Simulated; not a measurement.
# SrMg6Zr: one candidate structure, part 3 of 3

Aim: relax SrMg6Zr from this start, ZrTiF6 type (Fm-3m, No. 225), and see where it ends.

DFT PBE, scalar-relativistic, plane waves, PAW. The steps go on from the part before.

### 4 Relaxing cell and atoms

File input.yaml:

```yaml
crystal:
  lattice:
    - [0.0, 6.4335617726, 6.4335617726]
    - [6.4335617726, 0.0, 6.4335617726]
    - [6.4335617726, 6.4335617726, 0.0]
  atoms:
    - { symbol: Sr, position: [0.0, 0.0, 0.0] }
    - { symbol: Mg, position: [0.2765751052, 0.2765751052, 0.7234248948] }
    - { symbol: Mg, position: [0.7234248948, 0.7234248948, 0.2765751052] }
    - { symbol: Mg, position: [0.7234248948, 0.2765751052, 0.2765751052] }
    - { symbol: Mg, position: [0.2765751052, 0.7234248948, 0.7234248948] }
    - { symbol: Mg, position: [0.2765751052, 0.7234248948, 0.2765751052] }
    - { symbol: Mg, position: [0.7234248948, 0.2765751052, 0.7234248948] }
    - { symbol: Zr, position: [0.5, 0.5, 0.5] }
basis:
  ecutwfc: 420
kpoints:
  mp_grid: { grid: [6, 6, 6] }
hamiltonian:
  xc: pbe
scf:
  occupations: { method: gaussian, width: 0.1 }
output:
  forces: true
  stress: true
  eigenvalues: true
relax:
  adjacent_minimum: "off"
  f_tol: 0.01
  max_steps: 80
  cell: { stress_tol: 0.05 }
```

Command:

```console
$ dft run input.yaml --threads 1 --pin off --max-ram 2560MiB --backend cpu --events-out ev --progress --plain --runs-dir out
```

Standard output:

```text
Warning: RAYON_NUM_THREADS=1 ignored (pool sized by the plan → 1); use --threads N
Engine: dft, x86_64-unknown-linux-gnu
Pseudopotentials: kind: paw
Pseudopotential: Sr, paw, valence charge 10, recommended cutoff 420 eV (normal), Sr.paw
Pseudopotential: Mg, paw, valence charge 10, recommended cutoff 420 eV (normal), Mg.paw
Pseudopotential: Zr, paw, valence charge 12, recommended cutoff 420 eV (normal), Zr.paw
Functional definition: PBE
  parameter kappa = 0.804
  parameter beta = 0.06672455060314922
  exchange = pbe_x(kappa = kappa, mu = beta*pi^2/3)
  correlation = pbe_c(beta = beta)
Crystal: 8 atoms, lattice volume = 532.579 Å³
Basis set: ecut = 420 eV, 10417 PW (Γ), exchange–correlation on 128×128×128 points (8 copies of the dense FFT grid, shifted against one another)
Bands: 50, of which v1, the nominal top of the filled ones, is band 41 counted from 1 (40 counted from 0)
Symmetry: 48 space group operations
Space group: Fm-3m (ITA 225), of the structure as read, at distance tolerance 8.1e-5 Å
k-points: 16 of 216
Non-local potential: Sr, projectors of the file, l = 0: 3, l = 1: 2, l = 2: 2
Non-local potential: Mg, projectors of the file, l = 0: 3, l = 1: 2, l = 2: 1
Non-local potential: Zr, projectors of the file, l = 0: 3, l = 1: 2, l = 2: 2, l = 3: 2
PAW form: soft (Blöchl's): semilocal exchange-correlation on the pseudo side does not see the compensation charge
PAW one-centre angular grid: Sr, 110 points (default); XC on 64 Gauss nodes
PAW one-centre angular grid: Mg, 110 points (default); XC on 64 Gauss nodes
PAW one-centre angular grid: Zr, 590 points (default); XC on 64 Gauss nodes
Initial density: superposition of atomic densities (neutral atoms: chi_scale 0, normalization atom), corrected by the library's trained network
Initial wavefunctions: pseudopotential atomic-orbital guess
Functional: x = pbe(κ = 0.804, μ = 0.2195149727645171), c = pbe(β = 0.06672455060314922)
SCF iter   1: F=—  HF=-19261.383166 eV  |F-HF|=—  |Δ(HF+E_count)|=         —  Δρ=2.37e-3  dr2=1.47e-1  ethr=1.77e-3  ⟨swp⟩=9.6  Hψ=3993  notcnv=0
preconditioner: auto → LDOS  [metal: Δε(μ)=0.033 eV  Ē_g=2.262 eV  σ=0.100 eV  W_gap=0.18  n_scr=64 (ndim 8)  ℏωp=6.8 eV  f_vac=0.275  D(μ)=16.58/eV (n_scr^D=112)  β→1.0]
SCF iter   2: F=—  HF=-19261.406482 eV  |F-HF|=—  |Δ(HF+E_count)|=   2.33e-2  Δρ=2.90e-3  dr2=2.90e-1  ethr=1.79e-4  ⟨swp⟩=3.0  Hψ=1243  notcnv=0  defer=32
SCF iter   3: F=—  HF=-19261.397312 eV  |F-HF|=—  |Δ(HF+E_count)|=   9.17e-3  Δρ=1.46e-3  dr2=4.17e-2  ethr=1.79e-4  ⟨swp⟩=2.0  Hψ=820  notcnv=0  defer=32
SCF iter   4: F=—  HF=-19261.398239 eV  |F-HF|=—  |Δ(HF+E_count)|=   9.27e-4  Δρ=1.09e-3  dr2=3.14e-2  ethr=5.08e-5  ⟨swp⟩=2.0  Hψ=924  notcnv=0  defer=32
SCF iter   5: F=—  HF=-19261.397018 eV  |F-HF|=—  |Δ(HF+E_count)|=   1.22e-3  Δρ=5.07e-4  dr2=3.93e-3  ethr=3.83e-5  ⟨swp⟩=1.9  Hψ=791  notcnv=0  defer=32
SCF iter   6: F=—  HF=-19261.397002 eV  |F-HF|=—  |Δ(HF+E_count)|=   1.53e-5  Δρ=2.22e-4  dr2=9.20e-4  ethr=4.80e-6  ⟨swp⟩=2.0  Hψ=881  notcnv=0  defer=32
SCF iter   7: F=—  HF=-19261.396999 eV  |F-HF|=—  |Δ(HF+E_count)|=   2.84e-6  Δρ=5.54e-5  dr2=3.17e-5  ethr=1.12e-6  ⟨swp⟩=2.1  Hψ=1026  notcnv=0  defer=32
SCF iter   8: F=—  HF=-19261.396716 eV  |F-HF|=—  |Δ(HF+E_count)|=   2.84e-4  Δρ=1.44e-5  dr2=3.97e-6  ethr=3.86e-8  ⟨swp⟩=2.1  Hψ=1450  notcnv=0  defer=31
SCF iter   9: F=—  HF=-19261.396717 eV  |F-HF|=—  |Δ(HF+E_count)|=   6.92e-7  Δρ=5.94e-6  dr2=1.15e-6  ethr=4.84e-9  ⟨swp⟩=2.4  Hψ=1168  notcnv=0  defer=31
SCF iter  10: F=-19261.396717 eV  HF=-19261.396717 eV  |F-HF|=4.82e-9  |Δ(HF+E_count)|=   6.38e-8  Δρ=9.20e-7  dr2=8.10e-9  ethr=1.22e-10  ⟨swp⟩=10.8  Hψ=3753  notcnv=0
SCF 1 converged in 10 iterations: F = -19261.396717 eV  dr2 = 8.10e-9
relax step   1: F+E_penalty+E_count = -19261.39671659 eV  Δ(F+E_penalty+E_count) = +0.000e0 eV  max|allowed force component| = 1.912e-2 eV/Å  Δτ_max = 0.0000 Å  P = +0.003 GPa  Ω = 532.579 Å³  (10 SCF iters, dr2 threshold 1.00e-7 eV, accepted)
Crystal: 8 atoms, lattice volume = 531.966 Å³
Initial density: handed on by an earlier stage of this run
Initial wavefunctions: those handed on with the density
iter 1 solved again at ethr=1.66e-6 eV; its pass at ethr=3.10e-3 eV (dr2=1.36e-3 eV) is discarded
SCF iter   1: F=—  HF=-19261.397387 eV  |F-HF|=—  |Δ(HF+E_count)|=         —  Δρ=1.89e-4  dr2=1.41e-3  ethr=1.66e-6  ⟨swp⟩=2.0  Hψ=2796  notcnv=0
preconditioner: auto → LDOS  [metal: Δε(μ)=0.033 eV  Ē_g=2.232 eV  σ=0.100 eV  W_gap=0.18  n_scr=64 (ndim 8)  ℏωp=6.8 eV  f_vac=0.252  D(μ)=17.03/eV (n_scr^D=136)  β→1.0]
SCF iter   2: F=—  HF=-19261.397315 eV  |F-HF|=—  |Δ(HF+E_count)|=   7.19e-5  Δρ=1.01e-4  dr2=2.65e-4  ethr=1.66e-6  ⟨swp⟩=2.0  Hψ=832  notcnv=0
SCF iter   3: F=—  HF=-19261.397301 eV  |F-HF|=—  |Δ(HF+E_count)|=   1.35e-5  Δρ=5.83e-5  dr2=6.05e-5  ethr=3.23e-7  ⟨swp⟩=2.0  Hψ=817  notcnv=0
SCF iter   4: F=—  HF=-19261.397286 eV  |F-HF|=—  |Δ(HF+E_count)|=   1.49e-5  Δρ=3.83e-5  dr2=2.91e-5  ethr=7.37e-8  ⟨swp⟩=1.1  Hψ=803  notcnv=0
SCF iter   5: F=—  HF=-19261.397286 eV  |F-HF|=—  |Δ(HF+E_count)|=   6.69e-8  Δρ=1.07e-5  dr2=2.13e-6  ethr=3.54e-8  ⟨swp⟩=2.0  Hψ=882  notcnv=0
SCF iter   6: F=—  HF=-19261.397006 eV  |F-HF|=—  |Δ(HF+E_count)|=   2.80e-4  Δρ=2.14e-6  dr2=4.61e-8  ethr=2.60e-9  ⟨swp⟩=2.0  Hψ=1068  notcnv=0
SCF iter   7: F=-19261.397006 eV  HF=-19261.397006 eV  |F-HF|=3.86e-9  |Δ(HF+E_count)|=   2.10e-8  Δρ=7.90e-7  dr2=1.04e-8  ethr=2.79e-11  ⟨swp⟩=5.4  Hψ=2643  notcnv=0
SCF 2 converged in 7 iterations: F = -19261.397006 eV  dr2 = 1.04e-8
relax step   2: F+E_penalty+E_count = -19261.39700631 eV  Δ(F+E_penalty+E_count) = -2.897e-4 eV  max|allowed force component| = 9.902e-3 eV/Å  Δτ_max = 0.0033 Å  P = +0.001 GPa  Ω = 531.966 Å³  energy of the carried Pulay correction = +5.922e-6 eV  (7 SCF iters, dr2 threshold 2.29e-8 eV, accepted)
Initial wavefunctions: pseudopotential atomic-orbital guess (no wavefunctions were taken with the density)
iter 1 solved again at ethr=1.72e-5 eV; its pass at ethr=3.10e-3 eV (dr2=1.41e-2 eV) is discarded
SCF iter   1: F=—  HF=-19261.397287 eV  |F-HF|=—  |Δ(HF+E_count)|=         —  Δρ=4.51e-6  dr2=2.89e-7  ethr=1.72e-5  ⟨swp⟩=2.8  Hψ=5276  notcnv=0
eigensolver tolerance schedule: the retry pair's looser diagonalisation over-reported the residual by 48671.06 of it (diagonalisation noise at an unbounded share of the residual, at the tolerance the schedule requests for it); recorded, not acted on — ethr = c·dr2/N_el stays at c = 1.0e-1
preconditioner: auto → LDOS  [metal: Δε(μ)=0.033 eV  Ē_g=2.233 eV  σ=0.100 eV  W_gap=0.18  n_scr=64 (ndim 8)  ℏωp=6.8 eV  f_vac=0.252  D(μ)=17.10/eV (n_scr^D=136)  β→1.0]
SCF iter   2: F=—  HF=-19261.397002 eV  |F-HF|=—  |Δ(HF+E_count)|=   2.86e-4  Δρ=5.20e-6  dr2=4.65e-7  ethr=3.53e-10  ⟨swp⟩=4.4  Hψ=2414  notcnv=0
SCF iter   3: F=—  HF=-19261.397002 eV  |F-HF|=—  |Δ(HF+E_count)|=   6.96e-8  Δρ=2.47e-6  dr2=7.53e-8  ethr=3.53e-10  ⟨swp⟩=2.0  Hψ=901  notcnv=0
SCF iter   4: F=—  HF=-19261.397002 eV  |F-HF|=—  |Δ(HF+E_count)|=   1.02e-8  Δρ=1.88e-6  dr2=4.80e-8  ethr=9.18e-11  ⟨swp⟩=1.4  Hψ=820  notcnv=0
SCF iter   5: F=—  HF=-19261.397002 eV  |F-HF|=—  |Δ(HF+E_count)|=   9.36e-9  Δρ=1.05e-6  dr2=1.47e-8  ethr=5.85e-11  ⟨swp⟩=2.0  Hψ=1000  notcnv=0
SCF iter   6: F=—  HF=-19261.397002 eV  |F-HF|=—  |Δ(HF+E_count)|=   3.97e-9  Δρ=2.84e-7  dr2=9.89e-10  ethr=1.79e-11  ⟨swp⟩=2.4  Hψ=1088  notcnv=0
SCF iter   7: F=—  HF=-19261.397002 eV  |F-HF|=—  |Δ(HF+E_count)|=   1.12e-9  Δρ=5.36e-7  dr2=3.90e-9  ethr=1.21e-12  ⟨swp⟩=4.0  Hψ=1756  notcnv=0
SCF iter   8: F=—  HF=-19261.397002 eV  |F-HF|=—  |Δ(HF+E_count)|=   1.27e-9  Δρ=1.05e-7  dr2=2.46e-10  ethr=1.21e-12  ⟨swp⟩=3.0  Hψ=1124  notcnv=0
SCF iter   9: F=—  HF=-19261.397002 eV  |F-HF|=—  |Δ(HF+E_count)|=  1.78e-10  Δρ=2.31e-7  dr2=7.23e-10  ethr=1.00e-12  ⟨swp⟩=2.7  Hψ=1094  notcnv=0  recentre
SCF iter  10: F=-19261.397002 eV  HF=-19261.397002 eV  |F-HF|=4.37e-11  |Δ(HF+E_count)|=  2.04e-10  Δρ=4.58e-8  dr2=5.23e-11  ethr=1.00e-12  ⟨swp⟩=4.3  Hψ=3368  notcnv=0
SCF 3 converged in 10 iterations: F = -19261.397002 eV  dr2 = 5.23e-11
relax step   3: F+E_penalty+E_count = -19261.39700161 eV  Δ(F+E_penalty+E_count) = +4.692e-6 eV  max|allowed force component| = 9.918e-3 eV/Å  Δτ_max = 0.0000 Å  P = +0.001 GPa  Ω = 531.966 Å³  stress off target by 6.92e-4 GPa  SCF on the basis re-selected at this cell (its energy is not comparable with the rows above)  (10 SCF iters)
basis re-selected at this cell: Δ(F+E_penalty+E_count) = +4.692e-6 eV, ΔP = +0.000 GPa vs the last step (what re-selecting the basis moved, of the pressure what is left beyond the Pulay correction that the steps carried, after the strain that the cell walked since its last selection, with what the two solves' SCF thresholds leave and, on support functions, any second-order correction that the steps lacked; it is no measure of the basis error at this ecutwfc). This SCF's stress stands 6.92e-4 GPa from its target on what of the cell is left free (relax.cell.stress_tol is 5.00e-2 GPa) and its largest allowed force component is 9.92e-3 eV/Å (relax.f_tol is 1.00e-2 eV/Å): within both
SCF converged after 10 iterations
Free energy (F): -19261.397002 eV
Harris-Foulkes:  -19261.397002 eV  (|F-HF|=4.37e-11)
Internal energy: -19261.311506 eV  (E = F + TS)
E sigma→0 (E₀):  -19261.354254 eV
Entropy (-TS):   -0.085495 eV (-10.687 meV/atom)
Fermi energy:    0.536049 eV
--- Per-component energies (eV) ---
  E_band       = -2892.904436
  E_kinetic    = 1010.802008
  E_local      = -15777.226851  (includes V_loc(G=0)·N_el)
  E_nonlocal   = 867.152125
  E_hartree    = 5930.220023
  E_xc         = -489.673294
  E_vxc        = -551.857020  (∫ρ·V_xc dr)
  E_paw        = -7409.703260  (= ΣΔE_a)
  E_vpaw       = -302.215099  (= ΣTr[D̂ρ^β])
  E_aug_tail   = 0.000006  (compensation charges beyond the density's cutoff)
  E_ewald      = -3392.882264
  E_smearing   = -0.085495  (= −TS)
  E_closure    = 0.000000  (closes the sum)
  Σ components = -19261.397002   (vs F -19261.397002, Δ=0.00e0)
--- Forces (eV/Å), atoms counted from 1 ---
  atom   1  Sr     0.00000000     0.00000000     0.00000000
  atom   2  Mg     0.00000000     0.00000000    -0.00991838
  atom   3  Mg    -0.00000000    -0.00000000     0.00991838
  atom   4  Mg    -0.00991838     0.00000000    -0.00000000
  atom   5  Mg     0.00991838    -0.00000000    -0.00000000
  atom   6  Mg     0.00000000    -0.00991838     0.00000000
  atom   7  Mg    -0.00000000     0.00991838    -0.00000000
  atom   8  Zr     0.00000000     0.00000000    -0.00000000
  max |Σ_I F_I| component: 6.94e-18 eV/Å
--- Stress (GPa, compression-positive) ---
        0.000692       0.000000      -0.000000
        0.000000       0.000692       0.000000
       -0.000000       0.000000       0.000692
  P = ⅓ Tr σ = 0.0007 GPa (0.007 kbar)
--- Band table (eV; the first three rows and the last of 16) ---
  k-point 0: bands = ["-75.7371", "-75.7371", "-75.7371", "-75.7371", "-75.7371", "-75.7371", "-48.2428", "-42.4998", "-42.4998", "-42.4998", "-42.4997", "-42.4997", "-42.4997", "-42.4996", "-42.4996", "-42.4996", "-42.4994", "-42.4994", "-42.4994", "-42.4966", "-42.4966", "-42.4966", "-42.4963", "-42.4963", "-42.4962", "-36.4066", "-26.3291", "-26.3291", "-26.3291", "-18.3941", "-18.3941", "-18.3941", "-3.1929", "-1.0467", "-1.0467", "-1.0467", "-0.9821", "-0.8544", "-0.8544", "0.3208", "0.3208", "0.3208", "1.0652", "1.0652", "1.0652", "1.0799", "1.0799", "1.8781", "1.8781", "1.8781"]
  k-point 1: bands = ["-75.7371", "-75.7371", "-75.7371", "-75.7371", "-75.7371", "-75.7371", "-48.2428", "-42.4998", "-42.4998", "-42.4998", "-42.4997", "-42.4997", "-42.4997", "-42.4996", "-42.4996", "-42.4996", "-42.4994", "-42.4994", "-42.4994", "-42.4966", "-42.4966", "-42.4966", "-42.4963", "-42.4963", "-42.4962", "-36.4066", "-26.3291", "-26.3291", "-26.3291", "-18.3941", "-18.3941", "-18.3941", "-3.1402", "-1.5472", "-1.0508", "-1.0508", "-0.8783", "-0.8783", "-0.4875", "0.3723", "0.3723", "0.3773", "0.9330", "0.9834", "0.9834", "1.2245", "1.2245", "1.8450", "1.8450", "1.8854"]
  k-point 2: bands = ["-75.7371", "-75.7371", "-75.7371", "-75.7371", "-75.7371", "-75.7371", "-48.2428", "-42.4998", "-42.4998", "-42.4998", "-42.4997", "-42.4997", "-42.4997", "-42.4996", "-42.4996", "-42.4996", "-42.4994", "-42.4994", "-42.4994", "-42.4966", "-42.4966", "-42.4966", "-42.4963", "-42.4963", "-42.4962", "-36.4066", "-26.3291", "-26.3291", "-26.3291", "-18.3941", "-18.3941", "-18.3941", "-3.0017", "-1.9933", "-1.0536", "-1.0536", "-0.9289", "-0.9289", "-0.0768", "0.4453", "0.4777", "0.4777", "0.7873", "0.9772", "0.9772", "1.3544", "1.3544", "1.7788", "1.7788", "1.8674"]
  k-point 15: bands = ["-75.7371", "-75.7371", "-75.7371", "-75.7371", "-75.7371", "-75.7371", "-48.2428", "-42.4998", "-42.4998", "-42.4998", "-42.4997", "-42.4997", "-42.4997", "-42.4996", "-42.4996", "-42.4996", "-42.4994", "-42.4994", "-42.4994", "-42.4966", "-42.4966", "-42.4966", "-42.4963", "-42.4963", "-42.4962", "-36.4066", "-26.3291", "-26.3291", "-26.3291", "-18.3941", "-18.3941", "-18.3941", "-2.8593", "-2.0439", "-1.4025", "-1.3030", "-1.0390", "-0.8313", "0.2573", "0.3636", "0.5767", "0.6563", "0.7072", "1.0310", "1.3606", "1.4445", "1.6036", "1.8828", "1.8955", "1.9393"]
--- Relaxed structure (2 steps of the walk, 2 accepted, 1 SCFs on fresh bases) ---
  F+E_penalty+E_count = -19261.39700161 eV   max|allowed force component| = 9.918e-3 eV/Å   (the final SCF, on the basis selected at the relaxed cell)
  cell:  # Å, volume = 531.9664 Å³
    - [-4.776911280839615e-35, 6.431092373852375, 6.431092373852375]
    - [6.431092373852375, 9.553822561679231e-36, 6.431092373852375]
    - [6.431092373852375, 6.431092373852375, 6.369215041119487e-36]
  atoms:
    - { symbol: Sr, position: [1.2639213830622913e-20, 1.2639213830622928e-20, -4.213071276874297e-21] }
    - { symbol: Mg, position: [0.27631626880604754, 0.27631626880604754, 0.7236837311939525] }
    - { symbol: Mg, position: [0.7236837311939526, 0.7236837311939526, 0.2763162688060474] }
    - { symbol: Mg, position: [0.7236837311939525, 0.27631626880604754, 0.27631626880604754] }
    - { symbol: Mg, position: [0.2763162688060474, 0.7236837311939526, 0.7236837311939526] }
    - { symbol: Mg, position: [0.27631626880604754, 0.7236837311939525, 0.27631626880604754] }
    - { symbol: Mg, position: [0.7236837311939526, 0.2763162688060474, 0.7236837311939526] }
    - { symbol: Zr, position: [0.5, 0.5, 0.5] }
```

It took 59 s on 1 thread of Intel Xeon Platinum 8488C (Sapphire Rapids), shared host; peak memory 0.9 GiB.

Step by step:

| step | E - E(step 1) (eV/cell) | largest force component (eV/Å) | pressure (GPa) | volume (Å³) |
| --- | --- | --- | --- | --- |
| 1 | 0.0000 | 0.0191 | 0.00 | 532.58 |
| 2 | -0.0003 | 0.0099 | 0.00 | 531.97 |
| 3 | -0.0003 | 0.0099 | 0.00 | 531.97 |

Step 1 is the start. Step 3 repeats the geometry before it on a plane-wave basis chosen anew for that cell, so its energy need not be comparable with the rows above.

Lengths and angles in the start's conventional setting:

|  | before | after | change |
| --- | --- | --- | --- |
| a (Å) | 12.867 | 12.862 | 0.0 % |
| b (Å) | 12.867 | 12.862 | 0.0 % |
| c (Å) | 12.867 | 12.862 | 0.0 % |
| volume (Å³/atom) | 66.57 | 66.50 | -0.1 % |
| shortest distance (Å) | 2.875 | 2.877 | +0.1 % |
| space group (0.01 Å) | Fm-3m | Fm-3m | same |

The run keeps the 48 symmetry operations of the start, so it could not have lowered the symmetry.

### 5 Results

The summary covers parts 1 to 3. Changes of volume or cell count from the first structure of part 1.

Formation energies count from the elements, computed with the same settings in runs not shown here.

```
                          quantity                                                                         value
               cell (conventional)  a = 12.862 Å, b = 12.862 Å, c = 12.862 Å, α = 90.00°, β = 90.00°, γ = 90.00°
                       space group                                                               Fm-3m (No. 225)
                            volume                                                                 66.50 Å³/atom
                   gap on the mesh                                                                  none (metal)
formation energy from the elements                                                                +1.189 eV/atom
```

**Reading.** The space group stayed Fm-3m, and from the first guess the volume went from 29.91 to 66.50 Å³/atom. The formation energy of +1.19 eV/atom is positive, so the elements lie lower than this structure; another structure of the compound can lie lower.
